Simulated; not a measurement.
# TaN: levels of theory, part 3 of 4

The task, for TaN: compare levels of theory.

DFT PBE, scalar-relativistic, plane waves, PAW, and further levels as typed in the inputs. The steps go on from the part before.

## 4. Relaxing cell and atoms: PBEsol

input.yaml reads:

```yaml
crystal:
  lattice:
    - [0.0, 2.2, 2.2]
    - [2.2, 0.0, 2.2]
    - [2.2, 2.2, 0.0]
  atoms:
    - { symbol: Ta, position: [0.0, 0.0, 0.0] }
    - { symbol: "N", position: [0.5, 0.5, 0.5] }
scf:
  occupations: { method: gaussian, width: 0.1 }
output:
  forces: true
  stress: true
  eigenvalues: true
hamiltonian:
  xc: pbesol
kpoints:
  mp_grid: { grid: [16, 16, 16] }
relax:
  f_tol: 0.005
  max_steps: 60
  cell: { stress_tol: 0.02 }
```

Started as:

```console
$ dft run input.yaml --threads 2 --pin off --max-ram 14336MiB --backend cpu --events-out ev --progress --plain --runs-dir out
```

Standard output:

```text
Warning: RAYON_NUM_THREADS=2 ignored (pool sized by the plan → 2); use --threads N
Engine: dft, x86_64-unknown-linux-gnu
Pseudopotentials: kind: paw
Pseudopotential: Ta, paw, valence charge 13, recommended cutoff 420 eV (normal), Ta.paw
Pseudopotential: N, paw, valence charge 5, recommended cutoff 420 eV (normal), N.paw
Functional definition: PBEsol
  exchange = pbesol_x
  correlation = pbesol_c
Crystal: 2 atoms, lattice volume = 21.296 Å³
Basis set: ecut = 420 eV, 411 PW (Γ), exchange–correlation on 48×48×48 points (8 copies of the dense FFT grid, shifted against one another)
Bands: 13, of which v1, the nominal top of the filled ones, is band 9 counted from 1 (8 counted from 0)
Symmetry: 48 space group operations
Space group: Fm-3m (ITA 225), of the structure as read, at distance tolerance 2.8e-5 Å
k-points: 145 of 4096
Non-local potential: Ta, projectors of the file, l = 0: 3, l = 1: 2, l = 2: 2, l = 3: 1
Non-local potential: N, projectors of the file, l = 0: 2, l = 1: 2, l = 2: 1
PAW form: soft (Blöchl's): semilocal exchange-correlation on the pseudo side does not see the compensation charge
PAW frozen core: Ta, regenerated for the run's functional, and the local potential with it (the file was generated under x = pbe(κ = 0.804, μ = 0.2195149727645171), c = pbe(β = 0.06672455060314922))
PAW frozen core: N, regenerated for the run's functional, and the local potential with it (the file was generated under x = pbe(κ = 0.804, μ = 0.2195149727645171), c = pbe(β = 0.06672455060314922))
PAW one-centre angular grid: Ta, 590 points (default); XC on 64 Gauss nodes
PAW one-centre angular grid: N, 110 points (default); XC on 64 Gauss nodes
Initial density: superposition of atomic densities (neutral atoms: chi_scale 0, normalization atom), corrected by the library's trained network
Initial wavefunctions: pseudopotential atomic-orbital guess
Functional: x = pbesol(κ = 0.804, μ = 0.12345679012345678), c = pbesol(β = 0.046)
SCF iter   1: F=—  HF=-10187.063344 eV  |F-HF|=—  |Δ(HF+E_count)|=         —  Δρ=1.42e-2  dr2=4.42e-2  ethr=1.77e-3  ⟨swp⟩=5.5  Hψ=22322  notcnv=0  defer=85
automatic band count: the SCF goes on with 17 bands, as 13 were too few: the levels above may hold too much charge
preconditioner: auto → none  [metal: Δε(μ)=0.060 eV  Ē_g=15.456 eV  σ=0.100 eV  W_gap=0.31  n_scr=8 (ndim 8)  ℏωp=25.4 eV  f_vac=0.000  D(μ)=1.14/eV (n_scr^D=14)  sad-step TF]
SCF iter   2: F=—  HF=-10187.057144 eV  |F-HF|=—  |Δ(HF+E_count)|=   6.20e-3  Δρ=9.24e-3  dr2=2.05e-2  ethr=2.46e-4  ⟨swp⟩=1.0  Hψ=3625  notcnv=0  defer=85
SCF iter   3: F=—  HF=-10187.052215 eV  |F-HF|=—  |Δ(HF+E_count)|=   4.93e-3  Δρ=8.97e-4  dr2=1.30e-4  ethr=1.14e-4  ⟨swp⟩=2.0  Hψ=2575  notcnv=0  defer=87
SCF iter   4: F=—  HF=-10187.052148 eV  |F-HF|=—  |Δ(HF+E_count)|=   6.75e-5  Δρ=1.09e-4  dr2=3.11e-6  ethr=7.25e-7  ⟨swp⟩=2.4  Hψ=3295  notcnv=0  defer=87
SCF iter   5: F=—  HF=-10187.052147 eV  |F-HF|=—  |Δ(HF+E_count)|=   4.13e-7  Δρ=1.48e-5  dr2=1.93e-8  ethr=1.73e-8  ⟨swp⟩=2.7  Hψ=3249  notcnv=0  defer=87
SCF iter   6: F=-10187.052147 eV  HF=-10187.052147 eV  |F-HF|=2.69e-10  |Δ(HF+E_count)|=   2.82e-9  Δρ=1.91e-6  dr2=1.35e-10  ethr=1.07e-10  ⟨swp⟩=5.9  Hψ=10590  notcnv=0
SCF 1 converged in 6 iterations: F = -10187.052147 eV  dr2 = 1.35e-10
relax step   1: F+E_penalty+E_count = -10187.05214728 eV  Δ(F+E_penalty+E_count) = +0.000e0 eV  max|allowed force component| = 4.733e-29 eV/Å  Δτ_max = 0.0000 Å  P = -5.683 GPa  Ω = 21.296 Å³  (6 SCF iters, dr2 threshold 1.00e-7 eV, accepted)
Crystal: 2 atoms, lattice volume = 20.801 Å³
Bands: 17, of which v1, the nominal top of the filled ones, is band 9 counted from 1 (8 counted from 0)
Initial density: handed on by an earlier stage of this run
Initial wavefunctions: those handed on with the density
iter 1 solved again at ethr=1.72e-5 eV; its pass at ethr=3.10e-3 eV (dr2=3.10e-3 eV) is discarded
SCF iter   1: F=—  HF=-10187.059466 eV  |F-HF|=—  |Δ(HF+E_count)|=         —  Δρ=3.92e-3  dr2=3.11e-3  ethr=1.72e-5  ⟨swp⟩=1.8  Hψ=13999  notcnv=0
preconditioner: auto → none  [metal: Δε(μ)=0.018 eV  Ē_g=15.830 eV  σ=0.100 eV  W_gap=0.10  n_scr=8 (ndim 8)  ℏωp=25.7 eV  f_vac=0.000  D(μ)=1.12/eV (n_scr^D=14)]
SCF iter   2: F=—  HF=-10187.058839 eV  |F-HF|=—  |Δ(HF+E_count)|=   6.26e-4  Δρ=1.48e-3  dr2=5.25e-4  ethr=1.72e-5  ⟨swp⟩=1.0  Hψ=2465  notcnv=0
SCF iter   3: F=—  HF=-10187.058722 eV  |F-HF|=—  |Δ(HF+E_count)|=   1.17e-4  Δρ=1.91e-4  dr2=7.50e-6  ethr=2.91e-6  ⟨swp⟩=1.1  Hψ=2505  notcnv=0
SCF iter   4: F=—  HF=-10187.058720 eV  |F-HF|=—  |Δ(HF+E_count)|=   1.41e-6  Δρ=2.65e-5  dr2=1.12e-7  ethr=4.16e-8  ⟨swp⟩=1.5  Hψ=2713  notcnv=0
iter 5 did not close the SCF: its close was put off for the readings that it lacked (scf_convergence_deferred on its scf_iter line)
SCF iter   5: F=-10187.058720 eV  HF=-10187.058720 eV  |F-HF|=7.82e-10  |Δ(HF+E_count)|=   1.94e-8  Δρ=4.40e-6  dr2=2.31e-9  ethr=6.21e-10  ⟨swp⟩=2.5  Hψ=3515  notcnv=0
SCF iter   6: F=-10187.058720 eV  HF=-10187.058720 eV  |F-HF|=4.55e-11  |Δ(HF+E_count)|=  2.44e-10  Δρ=6.63e-7  dr2=5.96e-11  ethr=1.28e-11  ⟨swp⟩=1.5  Hψ=6396  notcnv=0
SCF 2 converged in 6 iterations: F = -10187.058720 eV  dr2 = 5.96e-11
relax step   2: F+E_penalty+E_count = -10187.05872035 eV  Δ(F+E_penalty+E_count) = -6.573e-3 eV  max|allowed force component| = 4.043e-30 eV/Å  Δτ_max = 0.0000 Å  P = +2.649 GPa  Ω = 20.801 Å³  energy of the carried Pulay correction = +1.617e-3 eV  (6 SCF iters, dr2 threshold 2.00e-7 eV, accepted)
Crystal: 2 atoms, lattice volume = 20.956 Å³
iter 1 solved again at ethr=1.92e-6 eV; its pass at ethr=3.10e-3 eV (dr2=3.46e-4 eV) is discarded
SCF iter   1: F=—  HF=-10187.059528 eV  |F-HF|=—  |Δ(HF+E_count)|=         —  Δρ=1.27e-3  dr2=3.30e-4  ethr=1.92e-6  ⟨swp⟩=2.6  Hψ=13703  notcnv=0
preconditioner: auto → none  [metal: Δε(μ)=0.014 eV  Ē_g=15.714 eV  σ=0.100 eV  W_gap=0.08  n_scr=8 (ndim 8)  ℏωp=25.7 eV  f_vac=0.000  D(μ)=1.12/eV (n_scr^D=14)]
SCF iter   2: F=—  HF=-10187.059462 eV  |F-HF|=—  |Δ(HF+E_count)|=   6.61e-5  Δρ=4.65e-4  dr2=5.30e-5  ethr=1.83e-6  ⟨swp⟩=1.0  Hψ=2471  notcnv=0
SCF iter   3: F=—  HF=-10187.059449 eV  |F-HF|=—  |Δ(HF+E_count)|=   1.35e-5  Δρ=7.66e-5  dr2=1.32e-6  ethr=2.95e-7  ⟨swp⟩=1.0  Hψ=2472  notcnv=0
iter 4 did not close the SCF: its close was put off for the readings that it lacked (scf_convergence_deferred on its scf_iter line)
SCF iter   4: F=-10187.059448 eV  HF=-10187.059448 eV  |F-HF|=1.17e-8  |Δ(HF+E_count)|=   3.53e-7  Δρ=1.09e-5  dr2=1.98e-8  ethr=7.34e-9  ⟨swp⟩=1.7  Hψ=2746  notcnv=0
iter 5 did not close the SCF: its close was put off for the readings that it lacked (scf_convergence_deferred on its scf_iter line)
SCF iter   5: F=-10187.059448 eV  HF=-10187.059448 eV  |F-HF|=1.80e-10  |Δ(HF+E_count)|=   8.48e-9  Δρ=2.43e-6  dr2=6.94e-10  ethr=1.10e-10  ⟨swp⟩=2.1  Hψ=3604  notcnv=0
SCF iter   6: F=-10187.059448 eV  HF=-10187.059448 eV  |F-HF|=2.91e-11  |Δ(HF+E_count)|=  1.02e-10  Δρ=4.73e-7  dr2=3.14e-11  ethr=3.86e-12  ⟨swp⟩=1.3  Hψ=6170  notcnv=0
SCF 3 converged in 6 iterations: F = -10187.059448 eV  dr2 = 3.14e-11
relax step   3: F+E_penalty+E_count = -10187.05944826 eV  Δ(F+E_penalty+E_count) = -7.279e-4 eV  max|allowed force component| = 4.306e-30 eV/Å  Δτ_max = 0.0000 Å  P = -0.071 GPa  Ω = 20.956 Å³  energy of the carried Pulay correction = +1.107e-3 eV  (6 SCF iters, dr2 threshold 2.00e-7 eV, accepted)
Crystal: 2 atoms, lattice volume = 20.952 Å³
iter 1 solved again at ethr=1.26e-9 eV; its pass at ethr=3.10e-3 eV (dr2=2.26e-7 eV) is discarded
SCF iter   1: F=—  HF=-10187.059463 eV  |F-HF|=—  |Δ(HF+E_count)|=         —  Δρ=3.24e-5  dr2=2.16e-7  ethr=1.26e-9  ⟨swp⟩=2.6  Hψ=13054  notcnv=0
preconditioner: auto → none  [metal: Δε(μ)=0.015 eV  Ē_g=15.722 eV  σ=0.100 eV  W_gap=0.08  n_scr=8 (ndim 8)  ℏωp=25.7 eV  f_vac=0.000  D(μ)=1.12/eV (n_scr^D=14)]
SCF iter   2: F=—  HF=-10187.059462 eV  |F-HF|=—  |Δ(HF+E_count)|=   5.18e-8  Δρ=1.19e-5  dr2=3.49e-8  ethr=1.20e-9  ⟨swp⟩=1.0  Hψ=2469  notcnv=0
iter 3 did not close the SCF: its close was put off for the readings that it lacked (scf_convergence_deferred on its scf_iter line)
SCF iter   3: F=-10187.059462 eV  HF=-10187.059462 eV  |F-HF|=6.37e-10  |Δ(HF+E_count)|=   8.50e-9  Δρ=1.96e-6  dr2=8.65e-10  ethr=1.94e-10  ⟨swp⟩=1.0  Hψ=2475  notcnv=0
iter 4 did not close the SCF: its close was put off for the readings that it lacked (scf_convergence_deferred on its scf_iter line)
SCF iter   4: F=-10187.059462 eV  HF=-10187.059462 eV  |F-HF|=9.09e-12  |Δ(HF+E_count)|=  2.16e-10  Δρ=2.76e-7  dr2=1.28e-11  ethr=4.80e-12  ⟨swp⟩=1.7  Hψ=2743  notcnv=0
iter 5 did not close the SCF: its close was put off for the readings that it lacked (scf_convergence_deferred on its scf_iter line)
SCF iter   5: F=-10187.059462 eV  HF=-10187.059462 eV  |F-HF|=1.82e-12  |Δ(HF+E_count)|=  1.09e-11  Δρ=5.93e-8  dr2=3.86e-13  ethr=1.00e-12  ⟨swp⟩=1.1  Hψ=2483  notcnv=0
iter 6 did not close the SCF: its close was put off for the readings that it lacked (scf_convergence_deferred on its scf_iter line)
SCF iter   6: F=-10187.059462 eV  HF=-10187.059462 eV  |F-HF|=7.28e-12  |Δ(HF+E_count)|=  1.82e-12  Δρ=1.51e-8  dr2=5.27e-14  ethr=1.00e-12  ⟨swp⟩=1.0  Hψ=2465  notcnv=0
SCF iter   7: F=-10187.059462 eV  HF=-10187.059462 eV  |F-HF|=1.82e-12  |Δ(HF+E_count)|=  3.64e-12  Δρ=2.67e-9  dr2=1.53e-15  ethr=1.00e-12  ⟨swp⟩=1.0  Hψ=5510  notcnv=0
SCF 4 converged in 7 iterations: F = -10187.059462 eV  dr2 = 1.53e-15
relax step   4: F+E_penalty+E_count = -10187.05946247 eV  Δ(F+E_penalty+E_count) = -1.422e-5 eV  max|allowed force component| = 3.879e-30 eV/Å  Δτ_max = 0.0000 Å  P = -0.001 GPa  Ω = 20.952 Å³  energy of the carried Pulay correction = +1.120e-3 eV  (7 SCF iters, dr2 threshold 1.25e-8 eV, accepted)
Initial wavefunctions: pseudopotential atomic-orbital guess (no wavefunctions were taken with the density)
iter 1 solved again at ethr=3.90e-8 eV; its pass at ethr=3.10e-3 eV (dr2=7.02e-6 eV) is discarded
SCF iter   1: F=—  HF=-10187.058456 eV  |F-HF|=—  |Δ(HF+E_count)|=         —  Δρ=9.01e-5  dr2=2.72e-7  ethr=3.90e-8  ⟨swp⟩=3.2  Hψ=18913  notcnv=0
SCF iter   2: F=—  HF=-10187.058457 eV  |F-HF|=—  |Δ(HF+E_count)|=   8.21e-7  Δρ=4.25e-5  dr2=4.73e-8  ethr=1.51e-9  ⟨swp⟩=2.2  Hψ=3200  notcnv=0
SCF iter   3: F=—  HF=-10187.058457 eV  |F-HF|=—  |Δ(HF+E_count)|=   6.12e-8  Δρ=3.72e-6  dr2=4.65e-10  ethr=2.63e-10  ⟨swp⟩=2.0  Hψ=3068  notcnv=0
SCF iter   4: F=—  HF=-10187.058457 eV  |F-HF|=—  |Δ(HF+E_count)|=  6.91e-10  Δρ=1.78e-7  dr2=3.76e-12  ethr=2.58e-12  ⟨swp⟩=2.1  Hψ=3070  notcnv=0
iter 5 did not close the SCF: its close was put off for the readings that it lacked (scf_convergence_deferred on its scf_iter line)
SCF iter   5: F=-10187.058457 eV  HF=-10187.058457 eV  |F-HF|=7.28e-12  |Δ(HF+E_count)|=  3.64e-12  Δρ=3.66e-8  dr2=1.51e-13  ethr=1.00e-12  ⟨swp⟩=1.0  Hψ=2465  notcnv=0
iter 6 did not close the SCF: its close was put off for the readings that it lacked (scf_convergence_deferred on its scf_iter line)
SCF iter   6: F=-10187.058457 eV  HF=-10187.058457 eV  |F-HF|=1.82e-12  |Δ(HF+E_count)|=  5.46e-12  Δρ=3.81e-9  dr2=3.48e-15  ethr=1.00e-12  ⟨swp⟩=1.0  Hψ=2465  notcnv=0
iter 7 did not close the SCF: its close was put off for the readings that it lacked (scf_convergence_deferred on its scf_iter line)
SCF iter   7: F=-10187.058457 eV  HF=-10187.058457 eV  |F-HF|=1.82e-12  |Δ(HF+E_count)|=  1.82e-12  Δρ=4.72e-10  dr2=2.77e-17  ethr=1.00e-12  ⟨swp⟩=1.0  Hψ=2465  notcnv=0
iter 8 did not close the SCF: its close was put off for the readings that it lacked (scf_convergence_deferred on its scf_iter line)
SCF iter   8: F=-10187.058457 eV  HF=-10187.058457 eV  |F-HF|=1.82e-12  |Δ(HF+E_count)|=    0.00e0  Δρ=9.76e-11  dr2=1.18e-18  ethr=1.00e-12  ⟨swp⟩=1.0  Hψ=2465  notcnv=0
SCF iter   9: F=-10187.058457 eV  HF=-10187.058457 eV  |F-HF|=3.64e-12  |Δ(HF+E_count)|=  1.82e-12  Δρ=2.18e-11  dr2=9.93e-20  ethr=1.00e-12  ⟨swp⟩=1.0  Hψ=5513  notcnv=0
SCF 5 converged in 9 iterations: F = -10187.058457 eV  dr2 = 9.93e-20
relax step   5: F+E_penalty+E_count = -10187.05845701 eV  Δ(F+E_penalty+E_count) = +1.005e-3 eV  max|allowed force component| = 3.764e-30 eV/Å  Δτ_max = 0.0000 Å  P = -0.082 GPa  Ω = 20.952 Å³  stress off target by 8.20e-2 GPa  SCF on the basis re-selected at this cell (its energy is not comparable with the rows above)  (9 SCF iters)
basis re-selected at this cell: Δ(F+E_penalty+E_count) = +1.005e-3 eV, ΔP = -0.081 GPa vs the last step (what re-selecting the basis moved, of the pressure what is left beyond the Pulay correction that the steps carried, after the strain that the cell walked since its last selection, with what the two solves' SCF thresholds leave and, on support functions, any second-order correction that the steps lacked; it is no measure of the basis error at this ecutwfc). This SCF's stress stands 8.20e-2 GPa from its target on what of the cell is left free (relax.cell.stress_tol is 2.00e-2 GPa) and its largest allowed force component is 3.76e-30 eV/Å (relax.f_tol is 5.00e-3 eV/Å): not within both, so this SCF does not close the relaxation
Crystal: 2 atoms, lattice volume = 20.947 Å³
iter 1 solved again at ethr=1.77e-9 eV; its pass at ethr=3.10e-3 eV (dr2=3.18e-7 eV) is discarded
SCF iter   1: F=—  HF=-10187.058474 eV  |F-HF|=—  |Δ(HF+E_count)|=         —  Δρ=3.85e-5  dr2=3.05e-7  ethr=1.77e-9  ⟨swp⟩=2.6  Hψ=13054  notcnv=0
preconditioner: auto → none  [metal: Δε(μ)=0.015 eV  Ē_g=15.725 eV  σ=0.100 eV  W_gap=0.08  n_scr=8 (ndim 8)  ℏωp=25.7 eV  f_vac=0.000  D(μ)=1.12/eV (n_scr^D=14)]
SCF iter   2: F=—  HF=-10187.058474 eV  |F-HF|=—  |Δ(HF+E_count)|=   6.33e-8  Δρ=1.41e-5  dr2=4.88e-8  ethr=1.69e-9  ⟨swp⟩=1.0  Hψ=2471  notcnv=0
iter 3 did not close the SCF: its close was put off for the readings that it lacked (scf_convergence_deferred on its scf_iter line)
SCF iter   3: F=-10187.058474 eV  HF=-10187.058474 eV  |F-HF|=9.22e-10  |Δ(HF+E_count)|=   1.20e-8  Δρ=2.34e-6  dr2=1.23e-9  ethr=2.71e-10  ⟨swp⟩=1.0  Hψ=2477  notcnv=0
iter 4 did not close the SCF: its close was put off for the readings that it lacked (scf_convergence_deferred on its scf_iter line)
SCF iter   4: F=-10187.058474 eV  HF=-10187.058474 eV  |F-HF|=1.46e-11  |Δ(HF+E_count)|=  3.22e-10  Δρ=3.33e-7  dr2=1.85e-11  ethr=6.86e-12  ⟨swp⟩=1.7  Hψ=2735  notcnv=0
iter 5 did not close the SCF: its close was put off for the readings that it lacked (scf_convergence_deferred on its scf_iter line)
SCF iter   5: F=-10187.058474 eV  HF=-10187.058474 eV  |F-HF|=1.82e-12  |Δ(HF+E_count)|=  9.09e-12  Δρ=7.17e-8  dr2=5.77e-13  ethr=1.00e-12  ⟨swp⟩=1.5  Hψ=2686  notcnv=0
iter 6 did not close the SCF: its close was put off for the readings that it lacked (scf_convergence_deferred on its scf_iter line)
SCF iter   6: F=-10187.058474 eV  HF=-10187.058474 eV  |F-HF|=1.82e-12  |Δ(HF+E_count)|=  1.82e-12  Δρ=1.21e-8  dr2=2.81e-14  ethr=1.00e-12  ⟨swp⟩=1.0  Hψ=2465  notcnv=0
SCF iter   7: F=-10187.058474 eV  HF=-10187.058474 eV  |F-HF|=0.00e0  |Δ(HF+E_count)|=    0.00e0  Δρ=2.16e-9  dr2=9.42e-16  ethr=1.00e-12  ⟨swp⟩=1.0  Hψ=5510  notcnv=0
SCF 6 converged in 7 iterations: F = -10187.058474 eV  dr2 = 9.42e-16
relax step   6: F+E_penalty+E_count = -10187.05847374 eV  Δ(F+E_penalty+E_count) = -1.674e-5 eV  max|allowed force component| = 4.076e-30 eV/Å  Δτ_max = 0.0000 Å  P = -0.000 GPa  Ω = 20.947 Å³  energy of the carried Pulay correction = +1.551e-5 eV  (7 SCF iters, dr2 threshold 1.68e-8 eV, accepted)
iter 1 solved again at ethr=3.40e-8 eV; its pass at ethr=3.10e-3 eV (dr2=6.13e-6 eV) is discarded
SCF iter   1: F=—  HF=-10187.058449 eV  |F-HF|=—  |Δ(HF+E_count)|=         —  Δρ=2.11e-6  dr2=1.55e-10  ethr=3.40e-8  ⟨swp⟩=3.3  Hψ=18941  notcnv=0
eigensolver tolerance schedule: the retry pair's looser diagonalisation over-reported the residual by 39417.71 of it (diagonalisation noise at 0.76 of the residual, at the tolerance the schedule requests for it); recorded, not acted on — ethr = c·dr2/N_el stays at c = 1.0e-1
SCF iter   2: F=—  HF=-10187.058449 eV  |F-HF|=—  |Δ(HF+E_count)|=   6.24e-7  Δρ=1.01e-6  dr2=2.53e-11  ethr=1.00e-12  ⟨swp⟩=2.8  Hψ=4271  notcnv=0
iter 3 did not close the SCF: its close was put off for the readings that it lacked (scf_convergence_deferred on its scf_iter line)
SCF iter   3: F=-10187.058449 eV  HF=-10187.058449 eV  |F-HF|=7.28e-12  |Δ(HF+E_count)|=  4.55e-11  Δρ=1.22e-7  dr2=4.91e-13  ethr=1.00e-12  ⟨swp⟩=1.0  Hψ=2465  notcnv=0
iter 4 did not close the SCF: its close was put off for the readings that it lacked (scf_convergence_deferred on its scf_iter line)
SCF iter   4: F=-10187.058449 eV  HF=-10187.058449 eV  |F-HF|=0.00e0  |Δ(HF+E_count)|=  7.28e-12  Δρ=1.87e-8  dr2=2.12e-14  ethr=1.00e-12  ⟨swp⟩=1.0  Hψ=2465  notcnv=0
iter 5 did not close the SCF: its close was put off for the readings that it lacked (scf_convergence_deferred on its scf_iter line)
SCF iter   5: F=-10187.058449 eV  HF=-10187.058449 eV  |F-HF|=0.00e0  |Δ(HF+E_count)|=  1.82e-12  Δρ=4.00e-9  dr2=1.11e-15  ethr=1.00e-12  ⟨swp⟩=1.0  Hψ=2465  notcnv=0
iter 6 did not close the SCF: its close was put off for the readings that it lacked (scf_convergence_deferred on its scf_iter line)
SCF iter   6: F=-10187.058449 eV  HF=-10187.058449 eV  |F-HF|=0.00e0  |Δ(HF+E_count)|=  7.28e-12  Δρ=5.34e-10  dr2=5.43e-17  ethr=1.00e-12  ⟨swp⟩=1.0  Hψ=2465  notcnv=0
SCF iter   7: F=-10187.058449 eV  HF=-10187.058449 eV  |F-HF|=7.28e-12  |Δ(HF+E_count)|=  7.28e-12  Δρ=6.94e-11  dr2=5.01e-19  ethr=1.00e-12  ⟨swp⟩=1.5  Hψ=5677  notcnv=0
SCF 7 converged in 7 iterations: F = -10187.058449 eV  dr2 = 5.01e-19
relax step   7: F+E_penalty+E_count = -10187.05844933 eV  Δ(F+E_penalty+E_count) = +2.441e-5 eV  max|allowed force component| = 7.100e-30 eV/Å  Δτ_max = 0.0000 Å  P = -0.001 GPa  Ω = 20.947 Å³  stress off target by 1.01e-3 GPa  SCF on the basis re-selected at this cell (its energy is not comparable with the rows above)  (7 SCF iters)
basis re-selected at this cell: Δ(F+E_penalty+E_count) = +2.441e-5 eV, ΔP = -0.001 GPa vs the last step (what re-selecting the basis moved, of the pressure what is left beyond the Pulay correction that the steps carried, after the strain that the cell walked since its last selection, with what the two solves' SCF thresholds leave and, on support functions, any second-order correction that the steps lacked; it is no measure of the basis error at this ecutwfc). This SCF's stress stands 1.01e-3 GPa from its target on what of the cell is left free (relax.cell.stress_tol is 2.00e-2 GPa) and its largest allowed force component is 7.10e-30 eV/Å (relax.f_tol is 5.00e-3 eV/Å): within both
SCF converged after 7 iterations
Free energy (F): -10187.058449 eV
Harris-Foulkes:  -10187.058449 eV  (|F-HF|=7.28e-12)
Internal energy: -10187.052828 eV  (E = F + TS)
E sigma→0 (E₀):  -10187.055639 eV
Entropy (-TS):   -0.005622 eV (-2.811 meV/atom)
Fermi energy:    21.874562 eV
--- Per-component energies (eV) ---
  E_band       = -40.903660
  E_kinetic    = 501.622717
  E_local      = -574.610979  (includes V_loc(G=0)·N_el)
  E_nonlocal   = 62.962619
  E_hartree    = 193.334929
  E_xc         = -278.424846
  E_vxc        = -282.379594  (∫ρ·V_xc dr)
  E_paw        = -8395.600307  (= ΣΔE_a)
  E_vpaw       = -135.168519  (= ΣTr[D̂ρ^β])
  E_aug_tail   = 0.000239  (compensation charges beyond the density's cutoff)
  E_ewald      = -1696.578945
  E_core_change = 0.241745  (= ΣΔE_core)
  E_smearing   = -0.005622  (= −TS)
  E_closure    = -0.000000  (closes the sum)
  Σ components = -10187.058449   (vs F -10187.058449, Δ=0.00e0)
--- Forces (eV/Å), atoms counted from 1 ---
  atom   1  Ta    -0.00000000    -0.00000000    -0.00000000
  atom   2  N      0.00000000    -0.00000000     0.00000000
  max |Σ_I F_I| component: 1.21e-29 eV/Å
--- Stress (GPa, compression-positive) ---
       -0.001014      -0.000000      -0.000000
       -0.000000      -0.001014       0.000000
       -0.000000       0.000000      -0.001014
  P = ⅓ Tr σ = -0.0010 GPa (-0.010 kbar)
--- Band table (eV; the first three rows and the last of 145) ---
  k-point 0: bands = ["-47.4948", "-13.7396", "-13.7396", "-13.7396", "2.9737", "18.0447", "18.0447", "18.0447", "19.7225", "19.7225", "19.7225", "21.9301", "21.9301", "23.5366", "31.0222", "46.2779", "46.2779"]
  k-point 1: bands = ["-47.4924", "-13.7774", "-13.7430", "-13.7430", "3.0718", "17.5227", "17.6915", "17.6915", "19.8851", "19.8851", "19.9597", "22.3339", "22.3339", "23.8267", "31.3210", "44.6960", "45.4997"]
  k-point 2: bands = ["-47.4858", "-13.8835", "-13.7525", "-13.7525", "3.3552", "16.4709", "16.9655", "16.9655", "20.2613", "20.2613", "20.3075", "23.3117", "23.3117", "24.5680", "32.1513", "42.4206", "43.8186"]
  k-point 144: bands = ["-47.4131", "-14.2835", "-14.2835", "-14.0710", "4.9341", "14.3305", "15.0396", "15.0396", "21.6950", "21.6950", "25.5628", "26.0993", "26.5077", "31.9825", "33.9248", "33.9248", "37.2330"]
--- Relaxed structure (5 steps of the walk, 5 accepted, 2 SCFs on fresh bases) ---
  F+E_penalty+E_count = -10187.05844933 eV   max|allowed force component| = 7.100e-30 eV/Å   (the final SCF, on the basis selected at the relaxed cell)
  cell:  # Å, volume = 20.9470 Å³
    - [3.871287941260387e-34, 2.1879154427372707, 2.1879154427372707]
    - [2.1879154427372707, 6.108475876293711e-34, 2.1879154427372707]
    - [2.1879154427372707, 2.1879154427372707, 1.3558466518783108e-33]
  atoms:
    - { symbol: Ta, position: [3.0639794569798173e-34, -1.0213264856600216e-34, -2.7721718896484156e-34] }
    - { symbol: N, position: [0.5, 0.5, 0.5] }
```

Run time: 11 s. Hardware: 2 threads of Intel Xeon Platinum 8375C at 2.90GHz (Ice Lake), shared host; peak memory 0.43 GiB.

The steps of the relaxation:

| step | E - E(step 1) (eV/cell) | largest force component (eV/Å) | pressure (GPa) | volume (Å³) |
| --- | --- | --- | --- | --- |
| 1 | 0.0000 | 0.0000 | -5.68 | 21.30 |
| 2 | -0.0066 | 0.0000 | 2.65 | 20.80 |
| 3 | -0.0073 | 0.0000 | -0.07 | 20.96 |
| 4 | -0.0073 | 0.0000 | 0.00 | 20.95 |
| 5 | -0.0063 | 0.0000 | -0.08 | 20.95 |
| 6 | -0.0063 | 0.0000 | 0.00 | 20.95 |
| 7 | -0.0063 | 0.0000 | 0.00 | 20.95 |

Step 1 is the start. Steps 5, 7 each repeat the geometry before them on a plane-wave basis chosen anew, so the energy can jump there without any move.

Lengths and angles in the start's conventional setting:

|  | before | after | change |
| --- | --- | --- | --- |
| a (Å) | 4.400 | 4.376 | -0.5 % |
| b (Å) | 4.400 | 4.376 | -0.5 % |
| c (Å) | 4.400 | 4.376 | -0.5 % |
| volume (Å³/atom) | 10.65 | 10.47 | -1.6 % |
| shortest distance (Å) | 2.200 | 2.188 | -0.5 % |
| space group (0.01 Å) | Fm-3m | Fm-3m | same |

Forces and stress were held to the start's 48 operations: a distortion of lower symmetry was not tested.

[end of part 3 of 4]
